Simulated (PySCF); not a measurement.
# C₂H₁₀OSi₂: NMR shifts at several levels of theory, part 2 of 2

PySCF 2.14.0. Atoms count from 0. Earlier steps stand in the parts before.

### Step 8. NMR shieldings: CAM-B3LYP/pcSseg-1

What the job is given:

```
{"job": {"kind": "nmr", "xc": "CAM-B3LYP", "basis": "pcSseg-1", "pop": false}, "charge": 0, "multiplicity": 1}
C     -1.897802     1.529083    -0.142387
O     -0.987703     0.482097    -0.283107
C     -0.593181    -0.092885     0.933897
Si     0.661093    -1.460531     0.515027
Si     2.119153    -0.552991    -1.076091
H     -2.839909     1.194392     0.335260
H     -1.482469     2.356767     0.466256
H     -2.130126     1.913597    -1.145450
H     -1.460620    -0.496392     1.497109
H     -0.109270     0.655805     1.597517
H      1.385824    -1.859832     1.763644
H     -0.033665    -2.668877    -0.028253
H      3.285194    -1.460316    -1.317459
H      2.640339     0.757396    -0.574598
H      1.413274    -0.329167    -2.372579
```

Level: GIAO CAM-B3LYP/pcSseg-1 NMR shielding, non-relativistic, gas phase.

What it wrote:

```text
coarse grid: 12712 points
cycle   1  E = -736.2073385037  dE =  1.309e-01  |g| = 5.418e-01  |ddm| = 3.188e+00
cycle   2  E = -736.1867308380  dE =  2.061e-02  |g| = 6.760e-01  |ddm| = 9.128e-01
cycle   3  E = -736.2636903097  dE = -7.696e-02  |g| = 4.640e-02  |ddm| = 5.341e-01
cycle   4  E = -736.2641177410  dE = -4.274e-04  |g| = 1.125e-02  |ddm| = 5.016e-02
cycle   5  E = -736.2641445374  dE = -2.680e-05  |g| = 3.181e-03  |ddm| = 1.496e-02
cycle   6  E = -736.2641467739  dE = -2.236e-06  |g| = 9.254e-04  |ddm| = 3.992e-03
final grid: 111200 points
cycle   7  E = -736.3074271209  dE = -1.470e-05  |g| = 3.788e-03  |ddm| = 9.552e-03
cycle   8  E = -736.3074272333  dE = -1.124e-07  |g| = 3.877e-03  |ddm| = 4.746e-03
cycle   9  E = -736.3074301773  dE = -2.944e-06  |g| = 4.327e-04  |ddm| = 2.203e-03
cycle  10  E = -736.3074302098  dE = -3.247e-08  |g| = 1.061e-04  |ddm| = 4.074e-04
cycle  11  E = -736.3074302121  dE = -2.286e-09  |g| = 2.963e-05  |ddm| = 1.307e-04
cycle  12  E = -736.3074302123  dE = -1.896e-10  |g| = 5.078e-06  |ddm| = 2.896e-05
converged SCF energy = -736.3074302123

GIAO shielding tensors (ppm)
atom      isotropic    diamagn.    paramagn.     s11        s22        s33       span
  0 C      118.446     241.759    -123.313     86.292     87.826    181.221     94.929
  1 O      329.070     400.088     -71.018    317.648    324.392    345.171     27.523
  2 C      122.093     250.436    -128.343     85.500     97.408    183.370     97.870
  3 Si     409.931     880.048    -470.116    374.013    400.114    455.667     81.654
  4 Si     450.986     879.499    -428.513    445.738    449.562    457.658     11.920
  5 H       28.170      28.393      -0.223     24.423     25.740     34.347      9.925
  6 H       28.272      29.219      -0.947     24.412     26.185     34.218      9.807
  7 H       27.564      28.747      -1.182     23.500     25.061     34.132     10.632
  8 H       28.056      30.859      -2.803     24.539     27.104     32.524      7.985
  9 H       28.440      32.155      -3.715     25.025     27.401     32.894      7.869
 10 H       27.593      28.775      -1.182     24.543     25.428     32.809      8.266
 11 H       27.423      28.972      -1.549     24.157     25.548     32.564      8.407
 12 H       28.033      28.069      -0.036     24.962     25.489     33.648      8.686
 13 H       27.988      29.493      -1.505     24.885     26.350     32.730      7.845
 14 H       27.780      29.444      -1.664     24.299     26.563     32.478      8.179
```

It took 17 s on 1 thread of Arm Neoverse V1, shared host; peak memory 0.84 GiB.

In short: δ C0 64.0, C2 60.4, O1 9.5, Si3 -66.5, H10 3.82, H12 3.39 ppm (means over like atoms).

### Step 9. Nuclear shieldings: wB97X-D/pcSseg-1

The job, as its differences from that of step 8:

```diff
@@ -1,2 +1,2 @@
-{"job": {"kind": "nmr", "xc": "CAM-B3LYP", "basis": "pcSseg-1", "pop": false}, "charge": 0, "multiplicity": 1}
+{"job": {"kind": "nmr", "xc": "wB97X-D", "basis": "pcSseg-1", "pop": false}, "charge": 0, "multiplicity": 1}
 C     -1.897802     1.529083    -0.142387
```

Method: GIAO wB97X-D/pcSseg-1 NMR shielding, non-relativistic, gas phase.

What it wrote:

```text
coarse grid: 12712 points
cycle   1  E = -736.2093878943  dE =  1.350e-01  |g| = 5.447e-01  |ddm| = 3.184e+00
cycle   2  E = -736.2031315068  dE =  6.256e-03  |g| = 6.232e-01  |ddm| = 8.114e-01
cycle   3  E = -736.2676253321  dE = -6.449e-02  |g| = 4.153e-02  |ddm| = 4.317e-01
cycle   4  E = -736.2680568760  dE = -4.315e-04  |g| = 1.064e-02  |ddm| = 5.686e-02
cycle   5  E = -736.2680896695  dE = -3.279e-05  |g| = 2.185e-03  |ddm| = 2.046e-02
cycle   6  E = -736.2680914328  dE = -1.763e-06  |g| = 6.521e-04  |ddm| = 5.195e-03
final grid: 111200 points
cycle   7  E = -736.3131893061  dE = -1.003e-04  |g| = 4.141e-03  |ddm| = 2.684e-02
cycle   8  E = -736.3131910345  dE = -1.728e-06  |g| = 3.322e-03  |ddm| = 5.618e-03
cycle   9  E = -736.3131927089  dE = -1.674e-06  |g| = 8.294e-04  |ddm| = 2.431e-03
cycle  10  E = -736.3131928392  dE = -1.303e-07  |g| = 1.906e-04  |ddm| = 7.278e-04
cycle  11  E = -736.3131928495  dE = -1.023e-08  |g| = 4.221e-05  |ddm| = 3.765e-04
cycle  12  E = -736.3131928502  dE = -7.017e-10  |g| = 1.390e-05  |ddm| = 8.369e-05
converged SCF energy = -736.3131928502

GIAO shielding tensors (ppm)
atom      isotropic    diamagn.    paramagn.     s11        s22        s33       span
  0 C      121.016     242.759    -121.743     89.791     91.294    181.962     92.171
  1 O      330.124     400.007     -69.883    316.778    328.101    345.492     28.714
  2 C      125.599     251.313    -125.715     89.615    101.215    185.966     96.351
  3 Si     418.894     880.243    -461.349    384.083    408.490    464.108     80.025
  4 Si     458.401     879.694    -421.293    453.809    457.646    463.748      9.939
  5 H       28.265      28.515      -0.249     24.512     25.787     34.497      9.985
  6 H       28.365      29.335      -0.970     24.506     26.221     34.368      9.862
  7 H       27.682      28.805      -1.123     23.583     25.141     34.322     10.738
  8 H       28.114      30.985      -2.870     24.490     27.176     32.676      8.185
  9 H       28.493      32.266      -3.773     24.997     27.471     33.010      8.013
 10 H       27.584      28.792      -1.208     24.475     25.375     32.900      8.425
 11 H       27.413      28.962      -1.549     24.095     25.516     32.627      8.532
 12 H       28.019      28.108      -0.089     24.894     25.443     33.721      8.826
 13 H       27.970      29.447      -1.476     24.811     26.309     32.791      7.980
 14 H       27.774      29.408      -1.634     24.257     26.519     32.544      8.287
```

Run time: 17 s. Hardware: 1 thread of Arm Neoverse V1, shared host; peak memory 0.89 GiB.

This run: δ C0 63.5, C2 58.9, O1 3.1, Si3 -66.0, H10 3.88, H12 3.46 ppm (means over like atoms).

### Step 10. NMR shieldings: LC-wPBE/pcSseg-1

The job, as its differences from that of step 9:

```diff
@@ -1,2 +1,2 @@
-{"job": {"kind": "nmr", "xc": "wB97X-D", "basis": "pcSseg-1", "pop": false}, "charge": 0, "multiplicity": 1}
+{"job": {"kind": "nmr", "xc": "LC-wPBE", "basis": "pcSseg-1", "pop": false}, "charge": 0, "multiplicity": 1}
 C     -1.897802     1.529083    -0.142387
```

With the program's defaults for keys left out, this is: GIAO LC-wPBE/pcSseg-1 NMR shielding, non-relativistic, gas phase.

What it wrote:

```text
coarse grid: 12712 points
cycle   1  E = -735.9779800443  dE =  1.691e-01  |g| = 5.645e-01  |ddm| = 3.176e+00
cycle   2  E = -735.9920750498  dE = -1.410e-02  |g| = 5.762e-01  |ddm| = 7.251e-01
cycle   3  E = -736.0451672880  dE = -5.309e-02  |g| = 5.073e-02  |ddm| = 3.616e-01
cycle   4  E = -736.0458860426  dE = -7.188e-04  |g| = 1.440e-02  |ddm| = 7.286e-02
cycle   5  E = -736.0459500427  dE = -6.400e-05  |g| = 3.348e-03  |ddm| = 2.775e-02
cycle   6  E = -736.0459542523  dE = -4.210e-06  |g| = 9.156e-04  |ddm| = 7.343e-03
final grid: 111200 points
cycle   7  E = -736.0998342779  dE = -3.514e-05  |g| = 6.076e-03  |ddm| = 2.133e-02
cycle   8  E = -736.0998357387  dE = -1.461e-06  |g| = 4.894e-03  |ddm| = 5.052e-03
cycle   9  E = -736.0998392042  dE = -3.466e-06  |g| = 8.578e-04  |ddm| = 2.712e-03
cycle  10  E = -736.0998393213  dE = -1.172e-07  |g| = 1.487e-04  |ddm| = 7.007e-04
cycle  11  E = -736.0998393261  dE = -4.757e-09  |g| = 5.617e-05  |ddm| = 4.533e-04
cycle  12  E = -736.0998393273  dE = -1.209e-09  |g| = 1.067e-05  |ddm| = 1.204e-04
cycle  13  E = -736.0998393274  dE = -9.231e-11  |g| = 3.184e-06  |ddm| = 5.255e-05
converged SCF energy = -736.0998393274

GIAO shielding tensors (ppm)
atom      isotropic    diamagn.    paramagn.     s11        s22        s33       span
  0 C      126.041     242.723    -116.683     95.014     96.759    186.349     91.335
  1 O      342.503     399.486     -56.983    330.365    340.083    357.061     26.696
  2 C      131.254     251.844    -120.590     95.684    106.669    191.408     95.725
  3 Si     424.518     880.087    -455.569    389.936    413.299    470.321     80.385
  4 Si     463.559     879.459    -415.900    459.281    463.015    468.380      9.098
  5 H       28.234      28.510      -0.276     24.412     25.696     34.593     10.181
  6 H       28.331      29.279      -0.948     24.424     26.119     34.449     10.025
  7 H       27.661      28.709      -1.048     23.443     25.140     34.401     10.958
  8 H       28.135      31.097      -2.962     24.348     27.159     32.897      8.550
  9 H       28.501      32.334      -3.833     24.893     27.451     33.160      8.267
 10 H       27.598      28.710      -1.112     24.415     25.332     33.046      8.631
 11 H       27.409      28.837      -1.428     24.029     25.477     32.722      8.693
 12 H       28.023      28.037      -0.014     24.819     25.399     33.852      9.034
 13 H       27.962      29.305      -1.343     24.718     26.283     32.885      8.167
 14 H       27.765      29.239      -1.473     24.176     26.478     32.641      8.466
```

Wall time 24 s (1 thread of Arm Neoverse V1, shared host); peak memory 0.78 GiB.

This run: δ C0 62.5, C2 57.3, O1 -3.8, Si3 -66.0, H10 3.82, H12 3.41 ppm (means over like atoms).

### Step 11. Shielding tensors: PBE0/STO-3G

The job, as its differences from that of step 10:

```diff
@@ -1,2 +1,2 @@
-{"job": {"kind": "nmr", "xc": "LC-wPBE", "basis": "pcSseg-1", "pop": false}, "charge": 0, "multiplicity": 1}
+{"job": {"kind": "nmr", "xc": "PBE0", "basis": "STO-3G", "pop": true}, "charge": 0, "multiplicity": 1}
 C     -1.897802     1.529083    -0.142387
```

Method: GIAO PBE0/STO-3G NMR shielding, non-relativistic, gas phase.

What it wrote:

```text
coarse grid: 12712 points
cycle   1  E = -727.3230897529  dE = -1.808e-01  |g| = 3.938e-01  |ddm| = 4.322e+00
cycle   2  E = -727.3307747083  dE = -7.685e-03  |g| = 3.922e-01  |ddm| = 1.113e+00
cycle   3  E = -727.3765166759  dE = -4.574e-02  |g| = 2.136e-02  |ddm| = 5.390e-01
cycle   4  E = -727.3766368776  dE = -1.202e-04  |g| = 1.110e-02  |ddm| = 4.811e-02
cycle   5  E = -727.3766768128  dE = -3.994e-05  |g| = 1.322e-03  |ddm| = 1.654e-02
cycle   6  E = -727.3766773876  dE = -5.748e-07  |g| = 2.347e-04  |ddm| = 2.204e-03
final grid: 111200 points
cycle   7  E = -727.3318191793  dE = -3.338e-06  |g| = 4.867e-03  |ddm| = 1.386e-02
cycle   8  E = -727.3318193888  dE = -2.095e-07  |g| = 4.819e-03  |ddm| = 1.196e-02
cycle   9  E = -727.3318261323  dE = -6.743e-06  |g| = 1.491e-04  |ddm| = 6.015e-03
cycle  10  E = -727.3318261399  dE = -7.566e-09  |g| = 1.229e-05  |ddm| = 2.282e-04
cycle  11  E = -727.3318261399  dE = -4.388e-11  |g| = 5.549e-06  |ddm| = 2.528e-05
converged SCF energy = -727.3318261399

GIAO shielding tensors (ppm)
atom      isotropic    diamagn.    paramagn.     s11        s22        s33       span
  0 C      184.276     246.629     -62.353    158.773    161.751    232.305     73.533
  1 O      379.045     381.526      -2.481    361.749    367.071    408.314     46.564
  2 C      187.347     250.509     -63.162    154.817    166.841    240.384     85.567
  3 Si     575.680     870.830    -295.150    545.314    569.078    612.648     67.333
  4 Si     602.243     870.202    -267.960    594.028    598.529    614.172     20.144
  5 H       31.154      30.194       0.960     27.143     28.572     37.746     10.603
  6 H       31.187      31.192      -0.005     27.404     28.779     37.378      9.974
  7 H       30.510      30.451       0.059     25.962     27.483     38.086     12.124
  8 H       31.341      32.214      -0.873     26.275     30.173     37.575     11.300
  9 H       31.408      33.824      -2.416     26.800     30.479     36.946     10.146
 10 H       30.901      31.005      -0.103     26.969     28.078     37.657     10.687
 11 H       30.731      31.580      -0.849     26.949     28.065     37.177     10.228
 12 H       31.117      29.273       1.844     27.284     28.051     38.015     10.731
 13 H       31.014      32.257      -1.243     27.040     29.289     36.713      9.672
 14 H       30.883      32.131      -1.248     26.651     29.345     36.654     10.003
```

It took 3.6 s on 1 thread of Arm Neoverse V1, shared host; peak memory 0.39 GiB.

Key values: δ C0 50.4, C2 47.3, O1 -37.3, Si3 -58.1, H10 1.79, H5 1.65 ppm (means over like atoms).

### Step 12. NMR shieldings: PBE0/6-31G

The job, as its differences from that of step 11:

```diff
@@ -1,2 +1,2 @@
-{"job": {"kind": "nmr", "xc": "PBE0", "basis": "STO-3G", "pop": true}, "charge": 0, "multiplicity": 1}
+{"job": {"kind": "nmr", "xc": "PBE0", "basis": "6-31G", "pop": true}, "charge": 0, "multiplicity": 1}
 C     -1.897802     1.529083    -0.142387
```

With the program's defaults for keys left out, this is: GIAO PBE0/6-31G NMR shielding, non-relativistic, gas phase.

What it wrote:

```text
coarse grid: 12712 points
cycle   1  E = -735.8425311179  dE =  1.931e-01  |g| = 4.644e-01  |ddm| = 3.251e+00
cycle   2  E = -735.7829170600  dE =  5.961e-02  |g| = 7.315e-01  |ddm| = 1.437e+00
cycle   3  E = -735.8895739080  dE = -1.067e-01  |g| = 2.845e-02  |ddm| = 9.320e-01
cycle   4  E = -735.8896690556  dE = -9.515e-05  |g| = 1.995e-02  |ddm| = 4.378e-02
cycle   5  E = -735.8897787596  dE = -1.097e-04  |g| = 1.916e-03  |ddm| = 2.099e-02
cycle   6  E = -735.8897797452  dE = -9.856e-07  |g| = 8.301e-04  |ddm| = 3.713e-03
final grid: 111200 points
cycle   7  E = -735.8315700055  dE = -2.214e-06  |g| = 8.342e-03  |ddm| = 1.471e-02
cycle   8  E = -735.8315576725  dE =  1.233e-05  |g| = 1.155e-02  |ddm| = 1.528e-02
cycle   9  E = -735.8315851866  dE = -2.751e-05  |g| = 8.935e-04  |ddm| = 9.204e-03
cycle  10  E = -735.8315853830  dE = -1.963e-07  |g| = 6.547e-05  |ddm| = 1.135e-03
cycle  11  E = -735.8315853840  dE = -1.032e-09  |g| = 3.356e-05  |ddm| = 1.328e-04
cycle  12  E = -735.8315853843  dE = -3.124e-10  |g| = 6.856e-06  |ddm| = 3.785e-05
converged SCF energy = -735.8315853843

GIAO shielding tensors (ppm)
atom      isotropic    diamagn.    paramagn.     s11        s22        s33       span
  0 C      139.095     242.959    -103.864    109.524    110.975    196.786     87.262
  1 O      321.274     395.036     -73.762    308.291    324.364    331.168     22.877
  2 C      141.902     247.773    -105.872    106.236    119.991    199.478     93.242
  3 Si     485.978     881.139    -395.161    448.286    477.841    531.807     83.521
  4 Si     526.477     881.115    -354.638    521.238    526.968    531.225      9.988
  5 H       29.367      28.917       0.450     25.406     27.067     35.628     10.223
  6 H       29.485      28.825       0.659     25.437     27.548     35.469     10.032
  7 H       28.605      29.014      -0.409     24.143     26.173     35.500     11.357
  8 H       29.242      30.609      -1.366     24.940     28.646     34.141      9.200
  9 H       29.553      30.755      -1.202     25.364     29.045     34.250      8.886
 10 H       29.068      29.285      -0.217     25.351     26.798     35.056      9.705
 11 H       28.827      29.374      -0.547     25.262     26.722     34.498      9.236
 12 H       29.605      28.498       1.107     26.232     26.578     36.005      9.772
 13 H       29.465      29.458       0.007     25.932     27.679     34.783      8.851
 14 H       29.181      29.414      -0.233     25.333     27.770     34.438      9.105
```

Wall time 6.8 s (1 thread of Arm Neoverse V1, shared host); peak memory 0.49 GiB.

In short: δ C0 60.4, C2 57.6, O1 -2.8, Si3 -41.2, H10 3.66, H5 3.46 ppm (means over like atoms).

### Step 13. Comparing the runs: NMR shifts

Shifts (ppm) of some atoms, chosen among heavy atoms and hydrogens apart, means over like atoms, with basis size and wall time:

```tsv
run	C0	C2	H10	H8	O1	Si3	Si4	functions	time
PBE0/pcSseg-1	63.5	59.8	3.92	3.13	9.2	-66.9	-107.1	149	12 s
mPW1PW91/pcSseg-1	63.4	59.6	3.89	3.12	8.4	-65.5	-104.8	149	12 s
WP04/pcSseg-1	64.0	61.6	3.31	3.02	11.7	-54.8	-88.2	149	12 s
B97-2/pcSseg-1	63.0	59.3	3.83	3.13	10.0	-64.2	-102.6	149	12 s
BHandHLYP/pcSseg-1	62.0	57.9	3.73	2.98	1.0	-62.6	-101.1	149	12 s
CAM-B3LYP/pcSseg-1	64.0	60.4	3.82	3.08	9.5	-66.5	-107.6	149	17 s
wB97X-D/pcSseg-1	63.5	58.9	3.88	3.08	3.1	-66.0	-105.5	149	17 s
LC-wPBE/pcSseg-1	62.5	57.3	3.82	3.01	-3.8	-66.0	-105.1	149	24 s
PBE0/STO-3G	50.4	47.3	1.79	1.23	-37.3	-58.1	-84.6	43	3.6 s
PBE0/6-31G	60.4	57.6	3.66	3.21	-2.8	-41.2	-81.7	73	6.8 s
```

### Step 14. What came out

The summary covers parts 1 to 2.

```
                                                              quantity                                             value
                                                           point group                                                C1
                                  rotational constants (main isotopes)                              4.56, 1.60, 1.26 GHz
                                13C shifts against TMS (PBE0/pcSseg-1)                                    63.5, 59.8 ppm
1H shifts against TMS (PBE0/pcSseg-1, means over atoms taken as alike)                        3.92, 3.48, 3.29, 3.13 ppm
                                17O shifts against H2O (PBE0/pcSseg-1)                                           9.2 ppm
                               29Si shifts against TMS (PBE0/pcSseg-1)                                 -66.9, -107.1 ppm
                                              range of the shift of O1                                 -37.3 to 11.7 ppm
                                         property runs in this session  10, of which 0 failed and 1 gave unsound results
```

What this shows: Single values in the summary come from the first run of each kind that ended normally (PBE0/pcSseg-1), which need not be the best level. Relaxing lowered the energy by 0.206 eV in 5 steps; the close pair that moved most is Si4–H12, from 1.439 to 1.497 Å. In ppm, O1 moves most: its shift spreads over 49.0 ppm, from -37.3 (PBE0/STO-3G) to 11.7 (WP04/pcSseg-1). A minimal basis is unusable for shieldings, so that end is no result.
